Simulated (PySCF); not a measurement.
# Ge₂H₇PSe: core binding energies at several levels of theory, part 2 of 2

PySCF 2.14.0. Atoms count from 0.

### Step 7. Core-electron binding energies: HF, X2C

The job: settings as JSON, then the geometry in Å.

```
{"job": {"kind": "xps", "xc": "HF"}, "charge": 0, "multiplicity": 1}
P      2.048680     1.073546    -0.659100
Ge     1.300287    -1.040404    -0.050100
Se    -0.445615    -1.072368     1.542262
Ge    -1.969369     0.173401     0.248730
H      0.745369     1.543163    -1.008077
H      1.973727     1.583685     0.672596
H      0.841211    -1.767765    -1.329374
H      2.456117    -1.805120     0.618149
H     -3.346287    -0.027854     0.899082
H     -1.964951    -0.351451    -1.198989
H     -1.596578     1.666762     0.253024
```

Level: delta-SCF UKS HF, pcX-2 on the ionised atom, pcseg-1 elsewhere, spin-free X2C.

Standard output:

```text
ground state, core basis on atom 0 (P), 176 functions
  cycle   1  E = -6951.84661891  |g| = 3.60e-01
  cycle   2  E = -6951.89872487  |g| = 1.57e-01
  cycle   3  E = -6951.90760756  |g| = 4.04e-02
  cycle   4  E = -6951.90867675  |g| = 7.48e-03
  cycle   5  E = -6951.90872363  |g| = 2.42e-03
  cycle   6  E = -6951.90872931  |g| = 7.31e-04
  cycle   7  E = -6951.90872980  |g| = 1.97e-04
  E(ground) = -6951.90872980 Eh
hole in P 1s of atom 0
  cycle   1  E = -6871.73562839  |g| = 4.68e+00
  cycle   2  E = -6872.72519192  |g| = 1.09e+00
  cycle   3  E = -6872.86128188  |g| = 1.16e-01
  cycle   4  E = -6872.86573294  |g| = 2.25e-02
  cycle   5  E = -6872.86603164  |g| = 5.77e-03
  cycle   6  E = -6872.86608179  |g| = 2.95e-03
  cycle   7  E = -6872.86609977  |g| = 1.68e-03
  cycle   8  E = -6872.86610878  |g| = 8.34e-04
  cycle   9  E = -6872.86611114  |g| = 3.72e-04
  E(ion) = -6872.86611114 Eh   <S^2> = 0.7553   hole on atom = 1.000   binding energy = 2150.859 eV
hole in P 2p of atom 0
  cycle   1  E = -6946.52100517  |g| = 1.34e+00
  cycle   2  E = -6946.85327841  |g| = 4.89e-01
  cycle   3  E = -6946.90558306  |g| = 3.21e-02
  cycle   4  E = -6946.90638860  |g| = 1.33e-02
  cycle   5  E = -6946.90656828  |g| = 5.98e-03
  cycle   6  E = -6946.90663933  |g| = 2.98e-03
  cycle   7  E = -6946.90666099  |g| = 1.59e-03
  cycle   8  E = -6946.90666897  |g| = 7.94e-04
  cycle   9  E = -6946.90667105  |g| = 3.09e-04
  E(ion) = -6946.90667105 Eh   <S^2> = 0.7613   hole on atom = 1.002   binding energy = 136.113 eV
  2p3/2 = 135.841 eV   2p1/2 = 136.693 eV
```

Wall time 24 s (1 thread of Intel Xeon Platinum 8259CL at 2.50GHz, shared host); peak memory 0.57 GiB.

The holes in one table. −ε is the ground-state orbital energy:

```csv
hole,stands for,environment,ΔSCF (eV; 2p as the shell's mean),−ε (eV),⟨S²⟩
P1s on P0,P0,"phosphorus bonded to Ge, 2 H",2150.86,2181.6,0.755
P2p on P0,P0,"phosphorus bonded to Ge, 2 H",136.12,146.6,0.761
```

With the spin-orbit splitting: P0 2p3/2 135.84, 2p1/2 136.69 eV. The table gives each 2p level as the mean over the whole 2p shell (two parts 2p3/2, one part 2p1/2), which differs a little from the single hole in the log.

### Step 8. Core holes by ΔSCF: SCAN, X2C

Settings changed since step 7:

```diff
@@ -1,2 +1,2 @@
-{"job": {"kind": "xps", "xc": "HF"}, "charge": 0, "multiplicity": 1}
+{"job": {"kind": "xps", "basis": "pcX-1"}, "charge": 0, "multiplicity": 1}
 P      2.048680     1.073546    -0.659100
```

Level: delta-SCF UKS SCAN, pcX-1 on the ionised atom, pcseg-1 elsewhere, spin-free X2C.

Standard output:

```text
ground state, core basis on atom 0 (P), 156 functions
  cycle   1  E = -6957.78531484  |g| = 3.34e-01
  cycle   2  E = -6957.72805010  |g| = 5.10e-01
  cycle   3  E = -6957.81770840  |g| = 7.16e-02
  cycle   4  E = -6957.81951000  |g| = 3.17e-02
  cycle   5  E = -6957.81983263  |g| = 6.30e-03
  cycle   6  E = -6957.81984225  |g| = 2.54e-03
  cycle   7  E = -6957.81984549  |g| = 7.66e-04
  cycle   8  E = -6957.81984438  |g| = 2.23e-04
  E(ground) = -6958.08042721 Eh
hole in P 1s of atom 0
  cycle   1  E = -6877.65128656  |g| = 4.71e+00
  cycle   2  E = -6875.65189224  |g| = 2.59e+00
  cycle   3  E = -6868.18344876  |g| = 2.62e+00
  cycle   4  E = -6878.77110408  |g| = 2.50e-01
  cycle   5  E = -6878.75403338  |g| = 2.84e-01
  cycle   6  E = -6878.80842842  |g| = 5.77e-02
  cycle   7  E = -6878.81038933  |g| = 2.19e-02
  cycle   8  E = -6878.81070024  |g| = 4.52e-03
  cycle   9  E = -6878.81071588  |g| = 1.75e-03
  cycle  10  E = -6878.81071879  |g| = 4.27e-04
  E(ion) = -6879.07352031 Eh   <S^2> = 0.7520   hole on atom = 1.000   binding energy = 2149.887 eV
hole in P 2p of atom 0
  cycle   1  E = -6952.38659260  |g| = 1.38e+00
  cycle   2  E = -6950.31152289  |g| = 1.78e+00
  cycle   3  E = -6952.05592267  |g| = 9.23e-01
  cycle   4  E = -6952.76798841  |g| = 1.35e-01
  cycle   5  E = -6952.77604986  |g| = 1.09e-01
  cycle   6  E = -6952.78451913  |g| = 3.32e-02
  cycle   7  E = -6952.78521832  |g| = 1.26e-02
  cycle   8  E = -6952.78534352  |g| = 3.36e-03
  cycle   9  E = -6952.78535144  |g| = 1.45e-03
  cycle  10  E = -6952.78535175  |g| = 5.27e-04
  cycle  11  E = -6952.78535318  |g| = 2.43e-04
  E(ion) = -6953.05729982 Eh   <S^2> = 0.7536   hole on atom = 1.002   binding energy = 136.686 eV
  2p3/2 = 136.459 eV   2p1/2 = 137.346 eV
```

It took 14 s on 1 thread of Intel Xeon Platinum 8259CL at 2.50GHz, shared host; peak memory 0.37 GiB.

The holes in one table. −ε is the ground-state orbital energy:

```csv
hole,stands for,environment,ΔSCF (eV; 2p as the shell's mean),−ε (eV),⟨S²⟩
P1s on P0,P0,"phosphorus bonded to Ge, 2 H",2149.89,2093.0,0.752
P2p on P0,P0,"phosphorus bonded to Ge, 2 H",136.75,126.0,0.754
```

With the spin-orbit splitting: P0 2p3/2 136.46, 2p1/2 137.35 eV. The table gives each 2p level as the mean over the whole 2p shell (two parts 2p3/2, one part 2p1/2), which differs a little from the single hole in the log.

### Step 9. Core-electron binding energies: SCAN, X2C

Settings changed since step 8:

```diff
@@ -1,2 +1,2 @@
-{"job": {"kind": "xps", "basis": "pcX-1"}, "charge": 0, "multiplicity": 1}
+{"job": {"kind": "xps", "basis": "def2-TZVP"}, "charge": 0, "multiplicity": 1}
 P      2.048680     1.073546    -0.659100
```

Method: delta-SCF UKS SCAN, def2-TZVP on the ionised atom, pcseg-1 elsewhere, spin-free X2C.

Standard output:

```text
ground state, core basis on atom 0 (P), 153 functions
  cycle   1  E = -6957.70614370  |g| = 3.34e-01
  cycle   2  E = -6957.65011304  |g| = 5.10e-01
  cycle   3  E = -6957.73920998  |g| = 7.42e-02
  cycle   4  E = -6957.74116932  |g| = 2.99e-02
  cycle   5  E = -6957.74146846  |g| = 6.16e-03
  cycle   6  E = -6957.74148378  |g| = 2.65e-03
  cycle   7  E = -6957.74148223  |g| = 8.56e-04
  cycle   8  E = -6957.74147989  |g| = 1.97e-04
  E(ground) = -6958.00359350 Eh
hole in P 1s of atom 0
  cycle   1  E = -6877.55120444  |g| = 3.19e+00
  cycle   2  E = -6874.68020349  |g| = 2.52e+00
  cycle   3  E = -6868.50524507  |g| = 2.49e+00
  cycle   4  E = -6878.53997699  |g| = 2.48e-01
  cycle   5  E = -6878.50635945  |g| = 3.27e-01
  cycle   6  E = -6878.58175535  |g| = 5.26e-02
  cycle   7  E = -6878.58355518  |g| = 1.44e-02
  cycle   8  E = -6878.58369328  |g| = 4.48e-03
  cycle   9  E = -6878.58370944  |g| = 1.48e-03
  cycle  10  E = -6878.58371513  |g| = 6.41e-04
  cycle  11  E = -6878.58371315  |g| = 2.23e-04
  E(ion) = -6878.84781980 Eh   <S^2> = 0.7520   hole on atom = 1.000   binding energy = 2153.938 eV
hole in P 2p of atom 0
  cycle   1  E = -6952.30382708  |g| = 1.33e+00
  cycle   2  E = -6949.66517507  |g| = 1.96e+00
  cycle   3  E = -6952.02048932  |g| = 8.86e-01
  cycle   4  E = -6952.68350479  |g| = 1.32e-01
  cycle   5  E = -6952.68699463  |g| = 1.13e-01
  cycle   6  E = -6952.69677395  |g| = 2.61e-02
  cycle   7  E = -6952.69721618  |g| = 9.72e-03
  cycle   8  E = -6952.69729181  |g| = 3.10e-03
  cycle   9  E = -6952.69729685  |g| = 1.68e-03
  cycle  10  E = -6952.69729893  |g| = 5.57e-04
  cycle  11  E = -6952.69730098  |g| = 2.71e-04
  E(ion) = -6952.97198256 Eh   <S^2> = 0.7536   hole on atom = 1.002   binding energy = 136.917 eV
  2p3/2 = 136.694 eV   2p1/2 = 137.568 eV
```

It took 16 s on 1 thread of Intel Xeon Platinum 8259CL at 2.50GHz, shared host; peak memory 0.37 GiB.

The holes in one table. −ε is the ground-state orbital energy:

```csv
hole,stands for,environment,ΔSCF (eV; 2p as the shell's mean),−ε (eV),⟨S²⟩
P1s on P0,P0,"phosphorus bonded to Ge, 2 H",2153.94,2094.1,0.752
P2p on P0,P0,"phosphorus bonded to Ge, 2 H",136.99,126.1,0.754
```

With the spin-orbit splitting: P0 2p3/2 136.69, 2p1/2 137.57 eV. The table gives each 2p level as the mean over the whole 2p shell (two parts 2p3/2, one part 2p1/2), which differs a little from the single hole in the log.

### Step 10. X-ray photoelectron lines: SCAN, non-relativistic

Settings changed since step 9:

```diff
@@ -1,2 +1,2 @@
-{"job": {"kind": "xps", "basis": "def2-TZVP"}, "charge": 0, "multiplicity": 1}
+{"job": {"kind": "xps", "x2c": false}, "charge": 0, "multiplicity": 1}
 P      2.048680     1.073546    -0.659100
```

With the program's defaults for keys left out, this is: delta-SCF UKS SCAN, pcX-2 on the ionised atom, pcseg-1 elsewhere, non-relativistic.

Standard output:

```text
ground state, core basis on atom 0 (P), 176 functions
  cycle   1  E = -6900.48287423  |g| = 4.87e-01
  cycle   2  E = -6900.44451199  |g| = 4.70e-01
  cycle   3  E = -6900.50558904  |g| = 1.84e-01
  cycle   4  E = -6900.51721071  |g| = 4.62e-02
  cycle   5  E = -6900.51793991  |g| = 1.39e-02
  cycle   6  E = -6900.51798771  |g| = 3.23e-03
  cycle   7  E = -6900.51799352  |g| = 1.02e-03
  cycle   8  E = -6900.51799277  |g| = 3.90e-04
  E(ground) = -6900.77430811 Eh
hole in P 1s of atom 0
  cycle   1  E = -6820.57254272  |g| = 4.68e+00
  cycle   2  E = -6817.88859325  |g| = 2.82e+00
  cycle   3  E = -6809.13204507  |g| = 2.89e+00
  cycle   4  E = -6821.67342088  |g| = 2.94e-01
  cycle   5  E = -6821.66095170  |g| = 3.12e-01
  cycle   6  E = -6821.72414528  |g| = 5.34e-02
  cycle   7  E = -6821.72570025  |g| = 2.68e-02
  cycle   8  E = -6821.72616427  |g| = 5.56e-03
  cycle   9  E = -6821.72618376  |g| = 2.04e-03
  cycle  10  E = -6821.72619016  |g| = 7.61e-04
  cycle  11  E = -6821.72619112  |g| = 2.15e-04
  E(ion) = -6821.98311538 Eh   <S^2> = 0.7521   hole on atom = 1.000   binding energy = 2144.018 eV
hole in P 2p of atom 0
  cycle   1  E = -6895.08574326  |g| = 1.38e+00
  cycle   2  E = -6892.59001790  |g| = 1.99e+00
  cycle   3  E = -6894.81712679  |g| = 8.91e-01
  cycle   4  E = -6895.47372287  |g| = 1.40e-01
  cycle   5  E = -6895.47673700  |g| = 1.09e-01
  cycle   6  E = -6895.48516063  |g| = 3.32e-02
  cycle   7  E = -6895.48585317  |g| = 1.24e-02
  cycle   8  E = -6895.48595318  |g| = 4.20e-03
  cycle   9  E = -6895.48596918  |g| = 1.72e-03
  cycle  10  E = -6895.48597269  |g| = 6.47e-04
  cycle  11  E = -6895.48597408  |g| = 2.86e-04
  E(ion) = -6895.75370367 Eh   <S^2> = 0.7539   hole on atom = 1.002   binding energy = 136.618 eV
  2p3/2 = 136.389 eV   2p1/2 = 137.268 eV
```

It took 17 s on 1 thread of Intel Xeon Platinum 8259CL at 2.50GHz, shared host; peak memory 0.44 GiB.

The holes in one table. −ε is the ground-state orbital energy:

```csv
hole,stands for,environment,ΔSCF (eV; 2p as the shell's mean),−ε (eV),⟨S²⟩
P1s on P0,P0,"phosphorus bonded to Ge, 2 H",2144.02,2087.4,0.752
P2p on P0,P0,"phosphorus bonded to Ge, 2 H",136.68,126.0,0.754
```

With the spin-orbit splitting: P0 2p3/2 136.39, 2p1/2 137.27 eV. The table gives each 2p level as the mean over the whole 2p shell (two parts 2p3/2, one part 2p1/2), which differs a little from the single hole in the log.

### Step 11. Results

What follows sums up all 2 parts.

| quantity | value |
| --- | --- |
| point group | C1 |
| rotational constants (main isotopes) | 1.68, 0.76, 0.58 GHz |
| P1s binding energies, SCAN/pcX-2 | P0 2149.86 eV |
| P2p binding energies, SCAN/pcX-2 | P0 136.63 eV |
| P1s binding energies, B3LYP/pcX-2 | P0 2148.10 eV |
| P2p binding energies, B3LYP/pcX-2 | P0 136.43 eV |
| P1s binding energies, PBE0/pcX-2 | P0 2147.40 eV |
| P2p binding energies, PBE0/pcX-2 | P0 136.21 eV |
| P1s binding energies, PBE/pcX-2 | P0 2146.11 eV |
| P2p binding energies, PBE/pcX-2 | P0 135.81 eV |
| P1s binding energies, HF/pcX-2 | P0 2150.86 eV |
| P2p binding energies, HF/pcX-2 | P0 136.12 eV |
| P1s binding energies, SCAN/pcX-1 | P0 2149.89 eV |
| P2p binding energies, SCAN/pcX-1 | P0 136.75 eV |
| P1s binding energies, SCAN/def2-TZVP | P0 2153.94 eV |
| P2p binding energies, SCAN/def2-TZVP | P0 136.99 eV |
| P1s binding energies, SCAN/pcX-2, non-relativistic | P0 2144.02 eV |
| P2p binding energies, SCAN/pcX-2, non-relativistic | P0 136.68 eV |

What this shows: Over 6 steps the energy fell by 0.158 eV; of the close pairs, Se2–Ge3 changed most, 2.278 to 2.355 Å.
